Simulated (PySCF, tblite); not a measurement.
# C2H2Li2NO (+2) (doublet), a radical with neighbours: infrared bands, interaction energy and EPR parameters, part 2 of 3

tblite 0.8.0 and PySCF 2.14.0. Atoms count from 0, parts from 1. The steps go on from the part before.

## 6. EPR parameters: PBE0/pcH-1+def2-TZVP-core

What the job is given:

```
{"job": {"kind": "epr", "basis": "pcH-1", "xc": "PBE0"}, "charge": 2, "multiplicity": 2, "parts": [{"atoms": "0-5", "charge": 0, "multiplicity": 2}, {"atoms": "6-6", "charge": 1, "multiplicity": 1}, {"atoms": "7-7", "charge": 1, "multiplicity": 1}]}
N     -0.905166    -0.573835     0.679759
C      0.079072     0.008637     0.035912
C      1.409313    -0.109205     0.098785
O      2.574926    -0.069866     0.008350
H     -1.797080    -0.207380     0.344689
H     -0.124166     0.774702    -0.741430
Li    -1.550249    -1.907664     2.071305
Li     4.517006     0.027457    -0.172561
```

Method: UKS PBE0, def2-TZVP-core on Li, pcH-1 on C H N O, non-relativistic, mean-field spin-orbit, GIAO.

The program printed:

```text
UKS, coarse grid
  cycle   1  E = -221.49146170  |g| = 5.09e-01
  cycle   2  E = -221.13402340  |g| = 1.11e+00
  cycle   3  E = -221.60069621  |g| = 7.04e-02
  cycle   4  E = -221.60050055  |g| = 8.24e-02
  cycle   5  E = -221.60369918  |g| = 1.43e-02
  cycle   6  E = -221.60385356  |g| = 7.63e-03
  cycle   7  E = -221.60391935  |g| = 3.62e-03
  cycle   8  E = -221.60393268  |g| = 6.44e-04
  cycle   9  E = -221.60393304  |g| = 1.97e-04
UKS, final grid
  cycle   1  E = -221.60394551  |g| = 3.19e-04
  cycle   2  E = -221.60394541  |g| = 6.03e-04
  cycle   3  E = -221.60394556  |g| = 5.96e-05
  cycle   4  E = -221.60394556  |g| = 4.04e-05
  cycle   5  E = -221.60394556  |g| = 1.39e-05
E = -221.60394556 Eh   <S^2> = 0.7657 (exact 0.7500)
g shifts (ppm)      1          2          3
  rmc          -225       -225       -225
  gc             50         -7         43
  oz_so        -996        -60       2038
  total       -1171       -292       1856
hyperfine (MHz)  atom isotope    a_iso     a_fc   dipolar eigenvalues
    0   14N      21.67      21.67    -26.63    -25.77     52.40
    1   13C     -41.23     -41.23     -5.08     -2.46      7.54
    2   13C      23.88      23.88    -37.09    -34.64     71.73
    3   17O     -15.91     -15.91    -62.46     29.97     32.49
    4    1H     -39.85     -39.85    -31.45     -5.95     37.41
    5    1H      -5.90      -5.90     -4.82     -1.61      6.43
    6   7Li      -4.79      -4.79     -1.83     -1.28      3.11
    7   7Li      -1.45      -1.45     -1.08     -0.76      1.84

== part 1 alone, relaxed ==
UKS, coarse grid
  cycle   1  E = -206.96484684  |g| = 5.06e-01
  cycle   2  E = -206.62360162  |g| = 1.09e+00
  cycle   3  E = -207.07049461  |g| = 9.81e-02
  cycle   4  E = -207.07277537  |g| = 7.86e-02
  cycle   5  E = -207.07557408  |g| = 1.82e-02
  cycle   6  E = -207.07579446  |g| = 6.50e-03
  cycle   7  E = -207.07585852  |g| = 3.70e-03
  cycle   8  E = -207.07586956  |g| = 1.24e-03
  cycle   9  E = -207.07587092  |g| = 2.43e-04
UKS, final grid
  cycle   1  E = -207.07588775  |g| = 1.63e-04
  cycle   2  E = -207.07588776  |g| = 2.18e-04
  cycle   3  E = -207.07588778  |g| = 5.23e-05
  cycle   4  E = -207.07588778  |g| = 4.76e-05
  cycle   5  E = -207.07588778  |g| = 1.64e-05
internal stability: stable
E = -207.07588778 Eh   <S^2> = 0.7665 (exact 0.7500)
g shifts (ppm)      1          2          3
  rmc          -230       -230       -230
  gc             47        -10         44
  oz_so        -863        -58       2132
  total       -1046       -299       1946
hyperfine (MHz)  atom isotope    a_iso     a_fc   dipolar eigenvalues
    0   14N      22.37      22.37    -29.41    -28.29     57.70
    1   13C     -41.47     -41.47     -8.41     -0.37      8.78
    2   13C      16.02      16.02    -31.31    -27.63     58.94
    3   17O     -16.47     -16.47    -67.21     32.83     34.38
    4    1H     -42.43     -42.43    -35.73     -5.67     41.40
    5    1H      -4.84      -4.84     -4.62     -0.63      5.25
```

It took 24 s on 1 thread of Intel Xeon 6975P-C, shared host; peak memory 0.64 GiB.

In short: g(iso) 2.00245.

## 7. Counterpoise and decomposition: TPSS-D3(BJ)/def2-TZVPD

What the job is given:

```
{"job": {"kind": "inter", "xc": "TPSS", "basis": "def2-TZVPD", "disp": "d3bj"}, "charge": 2, "multiplicity": 2, "parts": [{"atoms": "0-5", "charge": 0, "multiplicity": 2}, {"atoms": "6-6", "charge": 1, "multiplicity": 1}, {"atoms": "7-7", "charge": 1, "multiplicity": 1}]}
N     -0.905166    -0.573835     0.679759
C      0.079072     0.008637     0.035912
C      1.409313    -0.109205     0.098785
O      2.574926    -0.069866     0.008350
H     -1.797080    -0.207380     0.344689
H     -0.124166     0.774702    -0.741430
Li    -1.550249    -1.907664     2.071305
Li     4.517006     0.027457    -0.172561
```

Method: TPSS-D3(BJ)/def2-TZVPD interaction energy, counterpoise and uncorrected, gas phase.

The program printed:

```text
part 1, own basis, geometry of the cluster
coarse grid: 25608 points
cycle   1  E = -207.2994264014  dE =  6.547e-01  |g| = 5.488e-01  |ddm| = 1.794e+00
cycle   2  E = -206.5274031730  dE =  7.720e-01  |g| = 1.478e+00  |ddm| = 1.849e+00
cycle   3  E = -207.4065922132  dE = -8.792e-01  |g| = 1.690e-01  |ddm| = 1.240e+00
cycle   4  E = -207.4107320238  dE = -4.140e-03  |g| = 1.495e-01  |ddm| = 3.254e-01
cycle   5  E = -207.4201695184  dE = -9.437e-03  |g| = 4.997e-02  |ddm| = 1.488e-01
cycle   6  E = -207.4214230649  dE = -1.254e-03  |g| = 1.025e-02  |ddm| = 5.002e-02
cycle   7  E = -207.4214699138  dE = -4.685e-05  |g| = 5.506e-03  |ddm| = 1.662e-02
cycle   8  E = -207.4214840010  dE = -1.409e-05  |g| = 2.569e-03  |ddm| = 9.459e-03
cycle   9  E = -207.4214884640  dE = -4.463e-06  |g| = 4.965e-04  |ddm| = 4.962e-03
final grid: 55360 points
cycle  10  E = -207.4215120929  dE =  4.309e-07  |g| = 1.149e-03  |ddm| = 5.455e-03
cycle  11  E = -207.4215072320  dE =  4.861e-06  |g| = 3.511e-03  |ddm| = 3.448e-03
cycle  12  E = -207.4215126511  dE = -5.419e-06  |g| = 2.824e-04  |ddm| = 2.627e-03
cycle  13  E = -207.4215126858  dE = -3.462e-08  |g| = 9.055e-05  |ddm| = 3.176e-04
cycle  14  E = -207.4215126887  dE = -2.973e-09  |g| = 3.279e-05  |ddm| = 1.085e-04
cycle  15  E = -207.4215126893  dE = -5.610e-10  |g| = 1.547e-05  |ddm| = 5.144e-05
converged SCF energy = -207.4215126893

part 2, own basis, geometry of the cluster
coarse grid: 5088 points
cycle   1  E = -7.2863347678  dE =  1.913e-01  |g| = 2.534e-02  |ddm| = 6.533e-01
cycle   2  E = -7.2864098109  dE = -7.504e-05  |g| = 4.998e-03  |ddm| = 1.122e-02
cycle   3  E = -7.2864121774  dE = -2.367e-06  |g| = 5.136e-05  |ddm| = 1.914e-03
final grid: 10848 points
cycle   4  E = -7.2864121980  dE = -2.482e-10  |g| = 9.365e-06  |ddm| = 2.036e-05
converged SCF energy = -7.2864121980

part 3, own basis, geometry of the cluster: E = -7.2864121980 (as before)

part 1, own basis, relaxed alone
coarse grid: 25608 points
cycle   1  E = -207.3010225715  dE =  6.692e-01  |g| = 5.486e-01  |ddm| = 1.764e+00
cycle   2  E = -206.5584226877  dE =  7.426e-01  |g| = 1.454e+00  |ddm| = 1.907e+00
cycle   3  E = -207.4091889670  dE = -8.508e-01  |g| = 1.636e-01  |ddm| = 1.293e+00
cycle   4  E = -207.4136533665  dE = -4.464e-03  |g| = 1.407e-01  |ddm| = 3.185e-01
cycle   5  E = -207.4218221367  dE = -8.169e-03  |g| = 4.843e-02  |ddm| = 1.410e-01
cycle   6  E = -207.4229853039  dE = -1.163e-03  |g| = 9.852e-03  |ddm| = 4.442e-02
cycle   7  E = -207.4230279699  dE = -4.267e-05  |g| = 5.425e-03  |ddm| = 1.571e-02
cycle   8  E = -207.4230419865  dE = -1.402e-05  |g| = 2.435e-03  |ddm| = 8.835e-03
cycle   9  E = -207.4230459223  dE = -3.936e-06  |g| = 4.633e-04  |ddm| = 4.602e-03
final grid: 55360 points
cycle  10  E = -207.4230765242  dE =  3.618e-07  |g| = 1.072e-03  |ddm| = 1.166e-02
cycle  11  E = -207.4230725875  dE =  3.937e-06  |g| = 3.194e-03  |ddm| = 3.155e-03
cycle  12  E = -207.4230770090  dE = -4.422e-06  |g| = 2.571e-04  |ddm| = 2.375e-03
cycle  13  E = -207.4230770370  dE = -2.797e-08  |g| = 8.385e-05  |ddm| = 2.708e-04
cycle  14  E = -207.4230770396  dE = -2.618e-09  |g| = 2.791e-05  |ddm| = 1.044e-04
cycle  15  E = -207.4230770400  dE = -3.988e-10  |g| = 1.478e-05  |ddm| = 4.647e-05
converged SCF energy = -207.4230770400

part 2, own basis, relaxed alone: E = -7.2864121980 (as before)

part 3, own basis, relaxed alone: E = -7.2864121980 (as before)

cluster
final grid: 77056 points
cycle   1  E = -221.9565680057  dE =  1.374e-03  |g| = 2.815e-01  |ddm| = 1.991e+00
cycle   2  E = -221.7002609509  dE =  2.563e-01  |g| = 8.580e-01  |ddm| = 1.153e+00
cycle   3  E = -221.9891951689  dE = -2.889e-01  |g| = 9.419e-02  |ddm| = 5.835e-01
cycle   4  E = -221.9922561313  dE = -3.061e-03  |g| = 5.062e-02  |ddm| = 2.068e-01
cycle   5  E = -221.9933125716  dE = -1.056e-03  |g| = 1.375e-02  |ddm| = 5.669e-02
cycle   6  E = -221.9934045119  dE = -9.194e-05  |g| = 5.160e-03  |ddm| = 1.843e-02
cycle   7  E = -221.9934179488  dE = -1.344e-05  |g| = 6.110e-04  |ddm| = 5.611e-03
cycle   8  E = -221.9934181252  dE = -1.763e-07  |g| = 2.119e-04  |ddm| = 1.020e-03
cycle   9  E = -221.9934181508  dE = -2.567e-08  |g| = 9.596e-05  |ddm| = 4.615e-04
cycle  10  E = -221.9934181564  dE = -5.569e-09  |g| = 3.343e-05  |ddm| = 1.906e-04
cycle  11  E = -221.9934181572  dE = -7.717e-10  |g| = 1.119e-05  |ddm| = 7.844e-05
converged SCF energy = -221.9934181572

part 1 in the basis of the cluster
final grid: 77056 points
cycle   1  E = -207.4216241992  dE = -1.091e-04  |g| = 4.268e-04  |ddm| = 6.104e-01
cycle   2  E = -207.4216240363  dE =  1.629e-07  |g| = 7.777e-04  |ddm| = 5.769e-03
cycle   3  E = -207.4216242906  dE = -2.543e-07  |g| = 2.622e-04  |ddm| = 7.272e-04
cycle   4  E = -207.4216243215  dE = -3.091e-08  |g| = 9.562e-05  |ddm| = 3.005e-04
cycle   5  E = -207.4216243231  dE = -1.567e-09  |g| = 6.852e-05  |ddm| = 1.223e-04
cycle   6  E = -207.4216243251  dE = -2.071e-09  |g| = 5.933e-06  |ddm| = 5.050e-05
cycle   7  E = -207.4216243252  dE = -2.120e-11  |g| = 3.133e-06  |ddm| = 2.342e-05
converged SCF energy = -207.4216243252

part 2 in the basis of the cluster
final grid: 77056 points
cycle   1  E = 10.4221743369  dE =  1.771e+01  |g| = 5.727e+00  |ddm| = 8.211e+02
cycle   2  E = -7.1755235245  dE = -1.760e+01  |g| = 1.115e+00  |ddm| = 8.211e+02
cycle   3  E = -7.2841276512  dE = -1.086e-01  |g| = 1.602e-01  |ddm| = 6.792e-01
cycle   4  E = -7.2864606151  dE = -2.333e-03  |g| = 9.846e-04  |ddm| = 7.301e-02
cycle   5  E = -7.2864607750  dE = -1.599e-07  |g| = 5.955e-05  |ddm| = 9.693e-03
cycle   6  E = -7.2864607752  dE = -2.537e-10  |g| = 1.656e-06  |ddm| = 2.377e-04
converged SCF energy = -7.2864607752

part 3 in the basis of the cluster
final grid: 77056 points
cycle   1  E = 13.7713865833  dE =  2.106e+01  |g| = 7.976e+00  |ddm| = 1.624e+03
cycle   2  E = -7.1721854608  dE = -2.094e+01  |g| = 1.135e+00  |ddm| = 1.623e+03
cycle   3  E = -7.2831759465  dE = -1.110e-01  |g| = 1.877e-01  |ddm| = 2.531e+00
cycle   4  E = -7.2864773868  dE = -3.301e-03  |g| = 1.721e-03  |ddm| = 2.157e-01
cycle   5  E = -7.2864777894  dE = -4.026e-07  |g| = 4.785e-05  |ddm| = 2.911e-02
cycle   6  E = -7.2864777896  dE = -1.797e-10  |g| = 1.096e-06  |ddm| = 7.077e-04
converged SCF energy = -7.2864777896

Interaction energy (kcal/mol)
  counterpoise       -0.906
  uncorrected        -1.046
  dispersion part    -1.624
  deformation         0.989
  binding             0.084

Decomposition of the uncorrected value (kcal/mol)
  electrostatic       8.420
  Pauli              14.420
  orbital           -22.262
  dispersion         -1.624

Charge of each part in the cluster: 0.026 0.985 0.988
```

Wall time 62 s (1 thread of Intel Xeon 6975P-C, shared host); peak memory 0.67 GiB.

Counterpoise interaction energy: -0.91 kcal/mol.

## 8. Counterpoise and decomposition: TPSSh-D3(BJ)/pcseg-2

What the job is given:

```
{"job": {"kind": "inter", "xc": "TPSSh", "basis": "pcseg-2", "disp": "d3bj", "scf": {"conv": 1e-07}}, "charge": 2, "multiplicity": 2, "parts": [{"atoms": "0-5", "charge": 0, "multiplicity": 2}, {"atoms": "6-6", "charge": 1, "multiplicity": 1}, {"atoms": "7-7", "charge": 1, "multiplicity": 1}]}
N     -0.905166    -0.573835     0.679759
C      0.079072     0.008637     0.035912
C      1.409313    -0.109205     0.098785
O      2.574926    -0.069866     0.008350
H     -1.797080    -0.207380     0.344689
H     -0.124166     0.774702    -0.741430
Li    -1.550249    -1.907664     2.071305
Li     4.517006     0.027457    -0.172561
```

Level: TPSSh-D3(BJ)/pcseg-2 interaction energy, counterpoise and uncorrected, gas phase.

The program printed:

```text
part 1, own basis, geometry of the cluster
final grid: 55360 points
cycle   1  E = -207.2716854958  dE =  6.686e-01  |g| = 5.262e-01  |ddm| = 1.495e+00
cycle   2  E = -206.7178160748  dE =  5.539e-01  |g| = 1.292e+00  |ddm| = 1.495e+00
cycle   3  E = -207.3779590842  dE = -6.601e-01  |g| = 1.328e-01  |ddm| = 1.001e+00
cycle   4  E = -207.3814585244  dE = -3.499e-03  |g| = 1.099e-01  |ddm| = 2.458e-01
cycle   5  E = -207.3868539040  dE = -5.395e-03  |g| = 3.050e-02  |ddm| = 9.467e-02
cycle   6  E = -207.3873329855  dE = -4.791e-04  |g| = 7.182e-03  |ddm| = 2.793e-02
cycle   7  E = -207.3873762988  dE = -4.331e-05  |g| = 4.850e-03  |ddm| = 1.119e-02
cycle   8  E = -207.3873900662  dE = -1.377e-05  |g| = 2.021e-03  |ddm| = 7.481e-03
cycle   9  E = -207.3873929696  dE = -2.903e-06  |g| = 3.159e-04  |ddm| = 2.593e-03
cycle  10  E = -207.3873930430  dE = -7.338e-08  |g| = 1.000e-04  |ddm| = 4.684e-04
converged SCF energy = -207.3873930430

part 2, own basis, geometry of the cluster
final grid: 10848 points
cycle   1  E = -7.2849006544  dE =  1.862e-01  |g| = 2.241e-02  |ddm| = 6.398e-01
cycle   2  E = -7.2849650317  dE = -6.438e-05  |g| = 3.192e-03  |ddm| = 1.260e-01
cycle   3  E = -7.2849660325  dE = -1.001e-06  |g| = 3.296e-05  |ddm| = 1.830e-02
cycle   4  E = -7.2849660326  dE = -1.164e-10  |g| = 5.523e-08  |ddm| = 1.979e-04
converged SCF energy = -7.2849660326

part 3, own basis, geometry of the cluster: E = -7.2849660326 (as before)

part 1, own basis, relaxed alone
final grid: 55360 points
cycle   1  E = -207.2740607546  dE =  6.836e-01  |g| = 5.254e-01  |ddm| = 1.495e+00
cycle   2  E = -206.7463459598  dE =  5.277e-01  |g| = 1.267e+00  |ddm| = 1.475e+00
cycle   3  E = -207.3804972008  dE = -6.342e-01  |g| = 1.295e-01  |ddm| = 9.934e-01
cycle   4  E = -207.3841037056  dE = -3.607e-03  |g| = 1.043e-01  |ddm| = 2.390e-01
cycle   5  E = -207.3888941494  dE = -4.790e-03  |g| = 2.969e-02  |ddm| = 8.964e-02
cycle   6  E = -207.3893433793  dE = -4.492e-04  |g| = 7.007e-03  |ddm| = 2.669e-02
cycle   7  E = -207.3893846011  dE = -4.122e-05  |g| = 4.771e-03  |ddm| = 1.120e-02
cycle   8  E = -207.3893980286  dE = -1.343e-05  |g| = 1.886e-03  |ddm| = 7.463e-03
cycle   9  E = -207.3894005096  dE = -2.481e-06  |g| = 2.934e-04  |ddm| = 2.381e-03
cycle  10  E = -207.3894005724  dE = -6.283e-08  |g| = 9.571e-05  |ddm| = 4.264e-04
converged SCF energy = -207.3894005724

part 2, own basis, relaxed alone: E = -7.2849660326 (as before)

part 3, own basis, relaxed alone: E = -7.2849660326 (as before)

cluster
final grid: 77056 points
cycle   1  E = -221.9316757799  dE = -7.647e-03  |g| = 2.396e-01  |ddm| = 1.032e+00
cycle   2  E = -221.8078094209  dE =  1.239e-01  |g| = 6.157e-01  |ddm| = 4.706e-01
cycle   3  E = -221.9560087769  dE = -1.482e-01  |g| = 5.883e-02  |ddm| = 2.999e-01
cycle   4  E = -221.9572274361  dE = -1.219e-03  |g| = 2.818e-02  |ddm| = 5.681e-02
cycle   5  E = -221.9575559681  dE = -3.285e-04  |g| = 6.403e-03  |ddm| = 1.999e-02
cycle   6  E = -221.9575743099  dE = -1.834e-05  |g| = 2.757e-03  |ddm| = 7.015e-03
cycle   7  E = -221.9575782944  dE = -3.984e-06  |g| = 2.921e-04  |ddm| = 2.309e-03
cycle   8  E = -221.9575783551  dE = -6.074e-08  |g| = 1.172e-04  |ddm| = 3.242e-04
converged SCF energy = -221.9575783551

part 1 in the basis of the cluster
final grid: 77056 points
cycle   1  E = -207.3878358830  dE = -4.393e-04  |g| = 1.857e-03  |ddm| = 2.185e-01
cycle   2  E = -207.3878333144  dE =  2.569e-06  |g| = 3.284e-03  |ddm| = 8.640e-03
cycle   3  E = -207.3878383509  dE = -5.037e-06  |g| = 5.322e-04  |ddm| = 3.376e-03
cycle   4  E = -207.3878384475  dE = -9.661e-08  |g| = 3.566e-04  |ddm| = 6.271e-04
cycle   5  E = -207.3878384880  dE = -4.055e-08  |g| = 1.676e-04  |ddm| = 2.633e-04
converged SCF energy = -207.3878384880

part 2 in the basis of the cluster
final grid: 77056 points
cycle   1  E = 16.4683911514  dE =  2.375e+01  |g| = 7.028e+00  |ddm| = 1.196e+01
cycle   2  E = -7.1866677286  dE = -2.366e+01  |g| = 9.970e-01  |ddm| = 1.609e+01
cycle   3  E = -7.2835788963  dE = -9.691e-02  |g| = 1.204e-01  |ddm| = 1.052e+01
cycle   4  E = -7.2850392418  dE = -1.460e-03  |g| = 1.349e-04  |ddm| = 6.164e-01
cycle   5  E = -7.2850392440  dE = -2.117e-09  |g| = 6.970e-06  |ddm| = 7.911e-04
converged SCF energy = -7.2850392440

part 3 in the basis of the cluster
final grid: 77056 points
cycle   1  E = 7.7661865065  dE =  1.505e+01  |g| = 4.626e+00  |ddm| = 1.250e+02
cycle   2  E = -7.1838579112  dE = -1.495e+01  |g| = 1.004e+00  |ddm| = 1.253e+02
cycle   3  E = -7.2841883858  dE = -1.003e-01  |g| = 9.435e-02  |ddm| = 1.269e+01
cycle   4  E = -7.2850706106  dE = -8.822e-04  |g| = 3.473e-04  |ddm| = 5.622e-01
cycle   5  E = -7.2850706216  dE = -1.098e-08  |g| = 1.525e-05  |ddm| = 2.188e-03
converged SCF energy = -7.2850706216

Interaction energy (kcal/mol)
  counterpoise       -1.329
  uncorrected        -1.718
  dispersion part    -1.561
  deformation         1.267
  binding            -0.062

Decomposition of the uncorrected value (kcal/mol)
  electrostatic       6.435
  Pauli              14.461
  orbital           -21.052
  dispersion         -1.561

Charge of each part in the cluster: 0.022 0.988 0.990
```

Run time: 40 s. Hardware: 1 thread of Intel Xeon 6975P-C, shared host; peak memory 0.65 GiB.

Counterpoise interaction energy: -1.33 kcal/mol.

[end of part 2 of 3]
